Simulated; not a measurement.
# YHgTe2: from a guess to a relaxed structure, part 2 of 2

Where does this trial cell of YHgTe2 go when cell and atoms are let free?

DFT PBE, scalar-relativistic, plane waves, PAW.

### 4 Final relaxation

The end of the coarse run is made exact in the group found at a tolerance of 0.06 Å and reduced to its primitive cell.

input.yaml reads:

```yaml
crystal:
  lattice:
    - [4.9191985091, 0.0, 0.0]
    - [0.0, 4.9191985091, 0.0]
    - [0.0, 0.0, 6.9849722486]
  atoms:
    - { symbol: "Y", position: [0.5, 0.5, 0.0] }
    - { symbol: Hg, position: [0.0, 0.0, 0.5] }
    - { symbol: Te, position: [0.5, 0.0, 0.7598362899] }
    - { symbol: Te, position: [0.0, 0.5, 0.2401637101] }
basis:
  ecutwfc: 420
kpoints:
  mp_grid: { grid: [10, 10, 8] }
hamiltonian:
  xc: pbe
scf:
  occupations: { method: gaussian, width: 0.1 }
output:
  forces: true
  stress: true
  eigenvalues: true
relax:
  adjacent_minimum: "off"
  f_tol: 0.01
  max_steps: 80
  cell: { stress_tol: 0.05 }
```

Started as:

```console
dft run input.yaml --threads 1 --pin off --max-ram 2560MiB --backend cpu --events-out ev --progress --plain --runs-dir out
```

The program printed:

```text
Warning: RAYON_NUM_THREADS=1 ignored (pool sized by the plan → 1); use --threads N
[... 10 set-up lines as earlier in the session ...]
Crystal: 4 atoms, lattice volume = 169.026 Å³
Basis set: ecut = 420 eV, 3299 PW (Γ), exchange–correlation on 72×72×96 points (8 copies of the dense FFT grid, shifted against one another)
Bands: 38, of which v1, the nominal top of the filled ones, is band 32 counted from 1 (31 counted from 0)
[... 1 set-up line as earlier in the session ...]
Space group: P-4m2 (ITA 115), of the structure as read, at distance tolerance 5.5e-5 Å
k-points: 105 of 800 (time reversal used)
[... 10 set-up lines as earlier in the session ...]
SCF iter   1: F=—  HF=-31624.492144 eV  |F-HF|=—  |Δ(HF+E_count)|=         —  Δρ=2.31e-3  dr2=2.80e-2  ethr=1.77e-3  ⟨swp⟩=6.2  Hψ=15410  notcnv=0
preconditioner: auto → LDOS  [metal: Δε(μ)=0.024 eV  Ē_g=7.345 eV  σ=0.100 eV  W_gap=0.13  n_scr=36 (ndim 8)  ℏωp=14.8 eV  f_vac=0.187  D(μ)=4.09/eV (n_scr^D=28)  β→1.0]
SCF iter   2: F=—  HF=-31624.491548 eV  |F-HF|=—  |Δ(HF+E_count)|=   5.96e-4  Δρ=1.30e-3  dr2=5.93e-3  ethr=4.44e-5  ⟨swp⟩=2.0  Hψ=6402  notcnv=0  defer=7
SCF iter   3: F=—  HF=-31624.491461 eV  |F-HF|=—  |Δ(HF+E_count)|=   8.66e-5  Δρ=1.07e-3  dr2=4.88e-3  ethr=9.42e-6  ⟨swp⟩=2.0  Hψ=6655  notcnv=0  defer=7
SCF iter   4: F=—  HF=-31624.490496 eV  |F-HF|=—  |Δ(HF+E_count)|=   9.66e-4  Δρ=4.30e-4  dr2=4.88e-4  ethr=7.75e-6  ⟨swp⟩=2.0  Hψ=6654  notcnv=0  defer=9
SCF iter   5: F=—  HF=-31624.490361 eV  |F-HF|=—  |Δ(HF+E_count)|=   1.34e-4  Δρ=1.30e-4  dr2=5.73e-5  ethr=7.75e-7  ⟨swp⟩=2.0  Hψ=6662  notcnv=0  defer=9
SCF iter   6: F=—  HF=-31624.490391 eV  |F-HF|=—  |Δ(HF+E_count)|=   2.92e-5  Δρ=8.53e-5  dr2=1.27e-5  ethr=9.10e-8  ⟨swp⟩=2.0  Hψ=7109  notcnv=0  defer=9
SCF iter   7: F=—  HF=-31624.490387 eV  |F-HF|=—  |Δ(HF+E_count)|=   3.09e-6  Δρ=1.85e-5  dr2=5.81e-7  ethr=2.02e-8  ⟨swp⟩=2.0  Hψ=7079  notcnv=0  defer=9
SCF iter   8: F=-31624.490388 eV  HF=-31624.490388 eV  |F-HF|=2.69e-8  |Δ(HF+E_count)|=   4.87e-7  Δρ=4.41e-6  dr2=3.10e-8  ethr=1.59e-10  ⟨swp⟩=10.8  Hψ=17594  notcnv=0
SCF 1 converged in 8 iterations: F = -31624.490388 eV  dr2 = 3.10e-8
relax step   1: F+E_penalty+E_count = -31624.49038800 eV  Δ(F+E_penalty+E_count) = +0.000e0 eV  max|allowed force component| = 7.091e-2 eV/Å  Δτ_max = 0.0000 Å  P = -0.001 GPa  Ω = 169.026 Å³  (8 SCF iters, dr2 threshold 1.00e-7 eV, accepted)
Crystal: 4 atoms, lattice volume = 169.020 Å³
Basis set: ecut = 420 eV, 3307 PW (Γ), exchange–correlation on 72×72×96 points (8 copies of the dense FFT grid, shifted against one another)
[... 2 set-up lines as earlier in the session ...]
iter 1 solved again at ethr=1.86e-6 eV; its pass at ethr=3.10e-3 eV (dr2=1.17e-3 eV) is discarded
SCF iter   1: F=—  HF=-31624.491871 eV  |F-HF|=—  |Δ(HF+E_count)|=         —  Δρ=5.95e-4  dr2=1.12e-3  ethr=1.86e-6  ⟨swp⟩=2.7  Hψ=18445  notcnv=0
preconditioner: auto → LDOS  [metal: Δε(μ)=0.023 eV  Ē_g=7.415 eV  σ=0.100 eV  W_gap=0.13  n_scr=36 (ndim 8)  ℏωp=14.8 eV  f_vac=0.184  D(μ)=4.02/eV (n_scr^D=28)  β→1.0]
SCF iter   2: F=—  HF=-31624.491670 eV  |F-HF|=—  |Δ(HF+E_count)|=   2.00e-4  Δρ=2.83e-4  dr2=2.24e-4  ethr=1.78e-6  ⟨swp⟩=2.0  Hψ=6579  notcnv=0
SCF iter   3: F=—  HF=-31624.491677 eV  |F-HF|=—  |Δ(HF+E_count)|=   6.75e-6  Δρ=1.88e-4  dr2=6.39e-5  ethr=3.56e-7  ⟨swp⟩=2.0  Hψ=7207  notcnv=0
SCF iter   4: F=—  HF=-31624.491656 eV  |F-HF|=—  |Δ(HF+E_count)|=   2.10e-5  Δρ=5.64e-5  dr2=1.56e-5  ethr=1.01e-7  ⟨swp⟩=2.0  Hψ=6786  notcnv=0
SCF iter   5: F=—  HF=-31624.491654 eV  |F-HF|=—  |Δ(HF+E_count)|=   1.52e-6  Δρ=2.92e-5  dr2=2.66e-6  ethr=2.48e-8  ⟨swp⟩=2.0  Hψ=4567  notcnv=0
SCF iter   6: F=—  HF=-31624.491654 eV  |F-HF|=—  |Δ(HF+E_count)|=   5.93e-7  Δρ=1.41e-5  dr2=6.18e-7  ethr=4.22e-9  ⟨swp⟩=2.0  Hψ=7205  notcnv=0
SCF iter   7: F=-31624.491654 eV  HF=-31624.491654 eV  |F-HF|=3.84e-8  |Δ(HF+E_count)|=   1.21e-7  Δρ=4.56e-6  dr2=7.10e-8  ethr=4.99e-10  ⟨swp⟩=6.9  Hψ=15809  notcnv=0
SCF 2 converged in 7 iterations: F = -31624.491654 eV  dr2 = 7.10e-8
relax step   2: F+E_penalty+E_count = -31624.49165374 eV  Δ(F+E_penalty+E_count) = -1.266e-3 eV  max|allowed force component| = 2.684e-2 eV/Å  Δτ_max = 0.0223 Å  P = +0.153 GPa  Ω = 169.020 Å³  energy of the carried Pulay correction = +6.651e-7 eV  (7 SCF iters, dr2 threshold 3.14e-7 eV, accepted)
Crystal: 4 atoms, lattice volume = 169.721 Å³
Basis set: ecut = 420 eV, 3323 PW (Γ), exchange–correlation on 72×72×96 points (8 copies of the dense FFT grid, shifted against one another)
iter 1 solved again at ethr=1.23e-6 eV; its pass at ethr=3.10e-3 eV (dr2=7.72e-4 eV) is discarded
SCF iter   1: F=—  HF=-31624.492336 eV  |F-HF|=—  |Δ(HF+E_count)|=         —  Δρ=2.91e-4  dr2=7.72e-4  ethr=1.23e-6  ⟨swp⟩=2.7  Hψ=17749  notcnv=0
preconditioner: auto → LDOS  [metal: Δε(μ)=0.016 eV  Ē_g=7.424 eV  σ=0.100 eV  W_gap=0.09  n_scr=36 (ndim 8)  ℏωp=14.8 eV  f_vac=0.186  D(μ)=3.99/eV (n_scr^D=28)  β→1.0]
SCF iter   2: F=—  HF=-31624.492208 eV  |F-HF|=—  |Δ(HF+E_count)|=   1.28e-4  Δρ=1.71e-4  dr2=8.22e-5  ethr=1.22e-6  ⟨swp⟩=2.0  Hψ=4571  notcnv=0
SCF iter   3: F=—  HF=-31624.492229 eV  |F-HF|=—  |Δ(HF+E_count)|=   2.11e-5  Δρ=1.48e-4  dr2=9.12e-5  ethr=1.31e-7  ⟨swp⟩=2.0  Hψ=6795  notcnv=0
SCF iter   4: F=—  HF=-31624.492212 eV  |F-HF|=—  |Δ(HF+E_count)|=   1.74e-5  Δρ=5.39e-5  dr2=1.01e-5  ethr=1.31e-7  ⟨swp⟩=2.0  Hψ=6779  notcnv=0
SCF iter   5: F=—  HF=-31624.492209 eV  |F-HF|=—  |Δ(HF+E_count)|=   2.48e-6  Δρ=2.28e-5  dr2=1.43e-6  ethr=1.60e-8  ⟨swp⟩=2.0  Hψ=6790  notcnv=0
SCF iter   6: F=—  HF=-31624.492209 eV  |F-HF|=—  |Δ(HF+E_count)|=   2.91e-7  Δρ=1.39e-5  dr2=4.16e-7  ethr=2.27e-9  ⟨swp⟩=2.0  Hψ=7211  notcnv=0
SCF iter   7: F=-31624.492209 eV  HF=-31624.492209 eV  |F-HF|=7.20e-10  |Δ(HF+E_count)|=   1.10e-7  Δρ=3.50e-6  dr2=2.08e-8  ethr=1.92e-10  ⟨swp⟩=3.1  Hψ=16242  notcnv=0
SCF 3 converged in 7 iterations: F = -31624.492209 eV  dr2 = 2.08e-8
relax step   3: F+E_penalty+E_count = -31624.49220893 eV  Δ(F+E_penalty+E_count) = -5.552e-4 eV  max|allowed force component| = 4.773e-3 eV/Å  Δτ_max = 0.0018 Å  P = +0.027 GPa  Ω = 169.721 Å³  energy of the carried Pulay correction = -7.306e-5 eV  (7 SCF iters, dr2 threshold 1.21e-7 eV, accepted)
Crystal: 4 atoms, lattice volume = 170.092 Å³
iter 1 solved again at ethr=4.84e-7 eV; its pass at ethr=3.10e-3 eV (dr2=3.05e-4 eV) is discarded
SCF iter   1: F=—  HF=-31624.492480 eV  |F-HF|=—  |Δ(HF+E_count)|=         —  Δρ=1.74e-4  dr2=1.86e-4  ethr=4.84e-7  ⟨swp⟩=3.0  Hψ=19649  notcnv=0
preconditioner: auto → LDOS  [metal: Δε(μ)=0.016 eV  Ē_g=7.410 eV  σ=0.100 eV  W_gap=0.09  n_scr=36 (ndim 8)  ℏωp=14.8 eV  f_vac=0.186  D(μ)=4.03/eV (n_scr^D=28)  β→1.0]
SCF iter   2: F=—  HF=-31624.492469 eV  |F-HF|=—  |Δ(HF+E_count)|=   1.13e-5  Δρ=8.05e-5  dr2=1.96e-5  ethr=2.95e-7  ⟨swp⟩=2.0  Hψ=4554  notcnv=0
SCF iter   3: F=—  HF=-31624.492485 eV  |F-HF|=—  |Δ(HF+E_count)|=   1.58e-5  Δρ=6.86e-5  dr2=1.82e-5  ethr=3.12e-8  ⟨swp⟩=2.0  Hψ=6789  notcnv=0
SCF iter   4: F=—  HF=-31624.492481 eV  |F-HF|=—  |Δ(HF+E_count)|=   3.37e-6  Δρ=2.37e-5  dr2=2.20e-6  ethr=2.90e-8  ⟨swp⟩=2.0  Hψ=6766  notcnv=0
SCF iter   5: F=—  HF=-31624.492481 eV  |F-HF|=—  |Δ(HF+E_count)|=   4.27e-7  Δρ=1.15e-5  dr2=5.04e-7  ethr=3.50e-9  ⟨swp⟩=2.1  Hψ=5636  notcnv=0
SCF iter   6: F=—  HF=-31624.492481 eV  |F-HF|=—  |Δ(HF+E_count)|=   8.55e-8  Δρ=6.76e-6  dr2=9.12e-8  ethr=8.00e-10  ⟨swp⟩=2.0  Hψ=6792  notcnv=0
SCF iter   7: F=-31624.492481 eV  HF=-31624.492481 eV  |F-HF|=1.13e-10  |Δ(HF+E_count)|=   2.16e-8  Δρ=1.87e-6  dr2=5.95e-9  ethr=3.24e-11  ⟨swp⟩=5.2  Hψ=14161  notcnv=0
SCF 4 converged in 7 iterations: F = -31624.492481 eV  dr2 = 5.95e-9
relax step   4: F+E_penalty+E_count = -31624.49248084 eV  Δ(F+E_penalty+E_count) = -2.719e-4 eV  max|allowed force component| = 1.610e-3 eV/Å  Δτ_max = 0.0001 Å  P = -0.030 GPa  Ω = 170.092 Å³  energy of the carried Pulay correction = -1.120e-4 eV  (7 SCF iters, dr2 threshold 2.04e-8 eV, accepted)
Crystal: 4 atoms, lattice volume = 170.250 Å³
Basis set: ecut = 420 eV, 3331 PW (Γ), exchange–correlation on 72×72×96 points (8 copies of the dense FFT grid, shifted against one another)
iter 1 solved again at ethr=1.99e-7 eV; its pass at ethr=3.10e-3 eV (dr2=1.26e-4 eV) is discarded
SCF iter   1: F=—  HF=-31624.492719 eV  |F-HF|=—  |Δ(HF+E_count)|=         —  Δρ=2.20e-4  dr2=1.20e-4  ethr=1.99e-7  ⟨swp⟩=2.6  Hψ=21532  notcnv=0
preconditioner: auto → LDOS  [metal: Δε(μ)=0.017 eV  Ē_g=7.406 eV  σ=0.100 eV  W_gap=0.10  n_scr=36 (ndim 8)  ℏωp=14.8 eV  f_vac=0.186  D(μ)=4.10/eV (n_scr^D=28)  β→1.0]
SCF iter   2: F=—  HF=-31624.492761 eV  |F-HF|=—  |Δ(HF+E_count)|=   4.15e-5  Δρ=7.01e-5  dr2=1.77e-5  ethr=1.90e-7  ⟨swp⟩=2.0  Hψ=5408  notcnv=0
SCF iter   3: F=—  HF=-31624.492776 eV  |F-HF|=—  |Δ(HF+E_count)|=   1.51e-5  Δρ=5.77e-5  dr2=6.58e-6  ethr=2.80e-8  ⟨swp⟩=2.0  Hψ=6796  notcnv=0
SCF iter   4: F=—  HF=-31624.492787 eV  |F-HF|=—  |Δ(HF+E_count)|=   1.11e-5  Δρ=1.39e-5  dr2=7.90e-7  ethr=1.04e-8  ⟨swp⟩=2.0  Hψ=7123  notcnv=0
SCF iter   5: F=—  HF=-31624.492787 eV  |F-HF|=—  |Δ(HF+E_count)|=   1.26e-8  Δρ=5.40e-6  dr2=1.61e-7  ethr=1.25e-9  ⟨swp⟩=2.7  Hψ=6187  notcnv=0
SCF iter   6: F=—  HF=-31624.492787 eV  |F-HF|=—  |Δ(HF+E_count)|=   2.33e-8  Δρ=2.37e-6  dr2=2.75e-8  ethr=2.55e-10  ⟨swp⟩=2.0  Hψ=4499  notcnv=0
SCF iter   7: F=-31624.492787 eV  HF=-31624.492787 eV  |F-HF|=4.07e-10  |Δ(HF+E_count)|=   5.80e-9  Δρ=7.49e-7  dr2=1.08e-9  ethr=1.21e-11  ⟨swp⟩=5.1  Hψ=13688  notcnv=0
SCF 5 converged in 7 iterations: F = -31624.492787 eV  dr2 = 1.08e-9
relax step   5: F+E_penalty+E_count = -31624.49278695 eV  Δ(F+E_penalty+E_count) = -3.061e-4 eV  max|allowed force component| = 4.898e-3 eV/Å  Δτ_max = 0.0005 Å  P = -0.057 GPa  Ω = 170.250 Å³  energy of the carried Pulay correction = -1.285e-4 eV  (7 SCF iters, dr2 threshold 7.59e-9 eV, accepted)
Crystal: 4 atoms, lattice volume = 169.856 Å³
iter 1 solved again at ethr=5.57e-7 eV; its pass at ethr=3.10e-3 eV (dr2=3.51e-4 eV) is discarded
SCF iter   1: F=—  HF=-31624.492983 eV  |F-HF|=—  |Δ(HF+E_count)|=         —  Δρ=1.95e-4  dr2=2.56e-4  ethr=5.57e-7  ⟨swp⟩=3.0  Hψ=19377  notcnv=0
preconditioner: auto → LDOS  [metal: Δε(μ)=0.016 eV  Ē_g=7.406 eV  σ=0.100 eV  W_gap=0.09  n_scr=36 (ndim 8)  ℏωp=14.8 eV  f_vac=0.185  D(μ)=4.15/eV (n_scr^D=28)  β→1.0]
SCF iter   2: F=—  HF=-31624.492958 eV  |F-HF|=—  |Δ(HF+E_count)|=   2.49e-5  Δρ=1.32e-4  dr2=4.13e-5  ethr=4.07e-7  ⟨swp⟩=2.0  Hψ=6604  notcnv=0
SCF iter   3: F=—  HF=-31624.492979 eV  |F-HF|=—  |Δ(HF+E_count)|=   2.07e-5  Δρ=8.46e-5  dr2=3.01e-5  ethr=6.56e-8  ⟨swp⟩=2.0  Hψ=6794  notcnv=0
SCF iter   4: F=—  HF=-31624.492980 eV  |F-HF|=—  |Δ(HF+E_count)|=   1.41e-6  Δρ=3.14e-5  dr2=4.56e-6  ethr=4.78e-8  ⟨swp⟩=2.0  Hψ=6763  notcnv=0
SCF iter   5: F=—  HF=-31624.492976 eV  |F-HF|=—  |Δ(HF+E_count)|=   4.07e-6  Δρ=1.49e-5  dr2=7.38e-7  ethr=7.24e-9  ⟨swp⟩=2.0  Hψ=5218  notcnv=0
SCF iter   6: F=—  HF=-31624.492976 eV  |F-HF|=—  |Δ(HF+E_count)|=   1.05e-7  Δρ=8.81e-6  dr2=1.85e-7  ethr=1.17e-9  ⟨swp⟩=2.0  Hψ=7211  notcnv=0
SCF iter   7: F=-31624.492976 eV  HF=-31624.492976 eV  |F-HF|=1.75e-9  |Δ(HF+E_count)|=   4.16e-8  Δρ=1.73e-6  dr2=7.83e-9  ethr=1.85e-11  ⟨swp⟩=3.6  Hψ=18418  notcnv=0
SCF 6 converged in 7 iterations: F = -31624.492976 eV  dr2 = 7.83e-9
relax step   6: F+E_penalty+E_count = -31624.49297578 eV  Δ(F+E_penalty+E_count) = -1.888e-4 eV  max|allowed force component| = 6.446e-4 eV/Å  Δτ_max = 0.0009 Å  P = -0.001 GPa  Ω = 169.856 Å³  energy of the carried Pulay correction = -8.726e-5 eV  (7 SCF iters, dr2 threshold 1.17e-8 eV, accepted)
[... 1 set-up line as earlier in the session ...]
iter 1 solved again at ethr=9.28e-8 eV; its pass at ethr=3.10e-3 eV (dr2=5.85e-5 eV) is discarded
SCF iter   1: F=—  HF=-31624.491497 eV  |F-HF|=—  |Δ(HF+E_count)|=         —  Δρ=1.24e-4  dr2=7.46e-7  ethr=9.28e-8  ⟨swp⟩=4.0  Hψ=27399  notcnv=0
preconditioner: auto → LDOS  [metal: Δε(μ)=0.017 eV  Ē_g=7.414 eV  σ=0.100 eV  W_gap=0.09  n_scr=36 (ndim 8)  ℏωp=14.8 eV  f_vac=0.185  D(μ)=4.14/eV (n_scr^D=28)  β→1.0]
SCF iter   2: F=—  HF=-31624.493058 eV  |F-HF|=—  |Δ(HF+E_count)|=   1.56e-3  Δρ=5.00e-6  dr2=9.11e-8  ethr=1.18e-9  ⟨swp⟩=3.0  Hψ=7271  notcnv=0
SCF iter   3: F=—  HF=-31624.493058 eV  |F-HF|=—  |Δ(HF+E_count)|=   1.06e-7  Δρ=2.30e-6  dr2=1.37e-8  ethr=1.45e-10  ⟨swp⟩=2.0  Hψ=5438  notcnv=0
SCF iter   4: F=—  HF=-31624.493058 eV  |F-HF|=—  |Δ(HF+E_count)|=   7.25e-8  Δρ=2.06e-6  dr2=7.73e-9  ethr=2.17e-11  ⟨swp⟩=2.0  Hψ=7332  notcnv=0
SCF iter   5: F=—  HF=-31624.493058 eV  |F-HF|=—  |Δ(HF+E_count)|=   1.26e-9  Δρ=3.68e-7  dr2=4.40e-10  ethr=1.23e-11  ⟨swp⟩=2.0  Hψ=7213  notcnv=0
SCF iter   6: F=—  HF=-31624.493058 eV  |F-HF|=—  |Δ(HF+E_count)|=  4.87e-10  Δρ=1.64e-7  dr2=7.97e-11  ethr=1.00e-12  ⟨swp⟩=2.7  Hψ=6397  notcnv=0
SCF iter   7: F=—  HF=-31624.493058 eV  |F-HF|=—  |Δ(HF+E_count)|=  1.46e-11  Δρ=1.10e-7  dr2=5.17e-11  ethr=1.00e-12  ⟨swp⟩=5.6  Hψ=13931  notcnv=0
SCF iter   8: F=-31624.493058 eV  HF=-31624.493058 eV  |F-HF|=7.28e-12  |Δ(HF+E_count)|=  2.18e-11  Δρ=3.79e-8  dr2=6.30e-12  ethr=1.00e-12  ⟨swp⟩=4.6  Hψ=12732  notcnv=0
SCF 7 converged in 8 iterations: F = -31624.493058 eV  dr2 = 6.30e-12
relax step   7: F+E_penalty+E_count = -31624.49305783 eV  Δ(F+E_penalty+E_count) = -8.205e-5 eV  max|allowed force component| = 6.579e-4 eV/Å  Δτ_max = 0.0000 Å  P = -0.002 GPa  Ω = 169.856 Å³  stress off target by 5.43e-3 GPa  SCF on the basis re-selected at this cell (its energy is not comparable with the rows above)  (8 SCF iters)
basis re-selected at this cell: Δ(F+E_penalty+E_count) = -8.205e-5 eV, ΔP = -0.001 GPa vs the last step (what re-selecting the basis moved, of the pressure what is left beyond the Pulay correction that the steps carried, after the strain that the cell walked since its last selection, with what the two solves' SCF thresholds leave and, on support functions, any second-order correction that the steps lacked; it is no measure of the basis error at this ecutwfc). This SCF's stress stands 5.43e-3 GPa from its target on what of the cell is left free (relax.cell.stress_tol is 5.00e-2 GPa) and its largest allowed force component is 6.58e-4 eV/Å (relax.f_tol is 1.00e-2 eV/Å): within both
SCF converged after 8 iterations
Free energy (F): -31624.493058 eV
Harris-Foulkes:  -31624.493058 eV  (|F-HF|=7.28e-12)
Internal energy: -31624.472355 eV  (E = F + TS)
E sigma→0 (E₀):  -31624.482707 eV
Entropy (-TS):   -0.020702 eV (-5.176 meV/atom)
Fermi energy:    6.503599 eV
--- Per-component energies (eV) ---
  E_band       = -1306.964023
  E_kinetic    = 1268.617271
  E_local      = -7880.841344  (includes V_loc(G=0)·N_el)
  E_nonlocal   = -497.290620
  E_hartree    = 3864.058706
  E_xc         = -641.221709
  E_vxc        = -667.932500  (∫ρ·V_xc dr)
  E_paw        = -22095.987105  (= ΣΔE_a)
  E_vpaw       = -1257.634803  (= ΣTr[D̂ρ^β])
  E_aug_tail   = 0.000548  (compensation charges beyond the density's cutoff)
  E_ewald      = -5641.808103
  E_smearing   = -0.020702  (= −TS)
  E_closure    = -0.000000  (closes the sum)
  Σ components = -31624.493058   (vs F -31624.493058, Δ=0.00e0)
--- Forces (eV/Å), atoms counted from 1 ---
  atom   1  Y      0.00000000     0.00000000     0.00000000
  atom   2  Hg    -0.00000000    -0.00000000    -0.00000000
  atom   3  Te     0.00000000     0.00000000    -0.00065792
  atom   4  Te     0.00000000     0.00000000     0.00065792
  max |Σ_I F_I| component: 1.15e-16 eV/Å
--- Stress (GPa, compression-positive) ---
       -0.005425       0.000000      -0.000000
        0.000000      -0.005425      -0.000000
       -0.000000      -0.000000       0.005297
  P = ⅓ Tr σ = -0.0019 GPa (-0.019 kbar)
--- Band table (eV; the first three rows and the last of 105) ---
  k-point 0: bands = ["-108.0697", "-56.5239", "-56.5239", "-56.5192", "-37.2906", "-30.2412", "-30.2406", "-30.2344", "-30.2344", "-30.2081", "-30.2080", "-30.1942", "-30.1942", "-30.1820", "-30.1813", "-17.3377", "-17.2485", "-17.2485", "-4.8782", "-4.4446", "-0.1493", "-0.1493", "-0.0454", "-0.0140", "0.0675", "1.8636", "3.8342", "3.8342", "4.2338", "4.7558", "4.7558", "5.4444", "7.6733", "8.0528", "8.2403", "9.9418", "9.9418", "10.2354"]
  k-point 1: bands = ["-108.0697", "-56.5239", "-56.5239", "-56.5192", "-37.2906", "-30.2412", "-30.2406", "-30.2344", "-30.2344", "-30.2081", "-30.2080", "-30.1942", "-30.1942", "-30.1820", "-30.1813", "-17.3377", "-17.2485", "-17.2485", "-4.8631", "-4.4616", "-0.1493", "-0.1493", "-0.0555", "-0.0106", "0.0675", "1.8862", "3.8178", "3.8178", "4.1404", "4.7836", "4.7836", "5.5820", "7.6646", "8.0527", "8.3222", "9.8037", "9.8037", "9.9683"]
  k-point 2: bands = ["-108.0697", "-56.5239", "-56.5239", "-56.5192", "-37.2906", "-30.2412", "-30.2406", "-30.2344", "-30.2344", "-30.2081", "-30.2080", "-30.1942", "-30.1942", "-30.1820", "-30.1813", "-17.3377", "-17.2485", "-17.2485", "-4.8199", "-4.5095", "-0.1493", "-0.1493", "-0.0756", "-0.0061", "0.0675", "1.9425", "3.7813", "3.7813", "3.9558", "4.8483", "4.8483", "5.8926", "7.6606", "8.0522", "8.5032", "9.4516", "9.5646", "9.5646"]
  k-point 104: bands = ["-108.0697", "-56.5239", "-56.5239", "-56.5192", "-37.2902", "-30.2410", "-30.2410", "-30.2345", "-30.2345", "-30.2082", "-30.2082", "-30.1940", "-30.1919", "-30.1815", "-30.1815", "-17.3301", "-17.2709", "-17.2709", "-4.4286", "-4.4286", "-0.0277", "-0.0275", "0.0246", "0.0705", "0.0705", "1.7066", "3.0375", "3.2618", "3.8125", "4.0754", "4.0754", "7.4560", "7.4560", "7.7316", "8.1393", "8.3349", "8.3400", "10.4885"]
--- Relaxed structure (6 steps of the walk, 6 accepted, 1 SCFs on fresh bases) ---
  F+E_penalty+E_count = -31624.49305783 eV   max|allowed force component| = 6.579e-4 eV/Å   (the final SCF, on the basis selected at the relaxed cell)
  cell:  # Å, volume = 169.8563 Å³
    - [4.884688920690488, 0.0, -4.797795559048104e-33]
    - [0.0, 4.884688920690488, 0.0]
    - [-6.812587207532444e-33, 0.0, 7.1188180110971295]
  atoms:
    - { symbol: Y, position: [0.5, 0.5, 1.319363647861865e-19] }
    - { symbol: Hg, position: [1.1530056523899288e-32, 0.0, 0.5] }
    - { symbol: Te, position: [0.5, 0.0, 0.7625816255391297] }
    - { symbol: Te, position: [9.180978794072606e-33, 0.5, 0.23741837446087025] }
```

It took 8.5 min on 1 thread of Arm Neoverse V1, shared host; peak memory 0.74 GiB.

The steps of the relaxation:

| step | energy from step 1 (eV/cell) | largest force component (eV/Å) | pressure (GPa) | volume (Å³) |
| --- | --- | --- | --- | --- |
| 1 | 0.0000 | 0.0709 | 0.00 | 169.03 |
| 2 | -0.0013 | 0.0268 | 0.15 | 169.02 |
| 3 | -0.0018 | 0.0048 | 0.03 | 169.72 |
| 4 | -0.0021 | 0.0016 | -0.03 | 170.09 |
| 5 | -0.0024 | 0.0049 | -0.06 | 170.25 |
| 6 | -0.0026 | 0.0006 | 0.00 | 169.86 |
| 7 | -0.0027 | 0.0007 | 0.00 | 169.86 |

Step 1 is the start. Step 7 repeats the geometry before it on a plane-wave basis chosen anew for that cell, so its energy need not be comparable with the rows above.

|  | before | after | change |
| --- | --- | --- | --- |
| a (Å) | 4.919 | 4.885 | -0.7 % |
| b (Å) | 4.919 | 4.885 | -0.7 % |
| c (Å) | 6.985 | 7.119 | +1.9 % |
| volume (Å³/atom) | 42.26 | 42.46 | +0.5 % |
| shortest distance (Å) | 2.977 | 2.970 | -0.2 % |
| space group (0.01 Å) | P-4m2 | P-4m2 | same |

Forces and stress were held to the start's 8 operations: a distortion of lower symmetry was not tested.

### 5 Outcome

What follows sums up all 2 parts. Changes of volume or cell count from the first structure of part 1.

| quantity | value |
| --- | --- |
| symmetry at the end (tolerance 0.05 Å) | space group P-4m2 (No. 115) |
| conventional cell | a = 4.885 Å, b = 4.885 Å, c = 7.119 Å, α = 90.00°, β = 90.00°, γ = 90.00° |
| volume | 42.46 Å³/atom |
| energy over the elements | -0.61 eV/atom |
| gap on the mesh | none (metal) |

**Reading.** The space group P-4m2 (No. 115) is kept, and the volume per atom grows by 22.9 % from the first guess. A negative formation energy is needed for stability but isn't enough; other structures and compounds were not set against it here. No finished test with a distortion of lower symmetry is shown, so the end may be a saddle point. The runs treat Hg, Te without spin-orbit coupling.
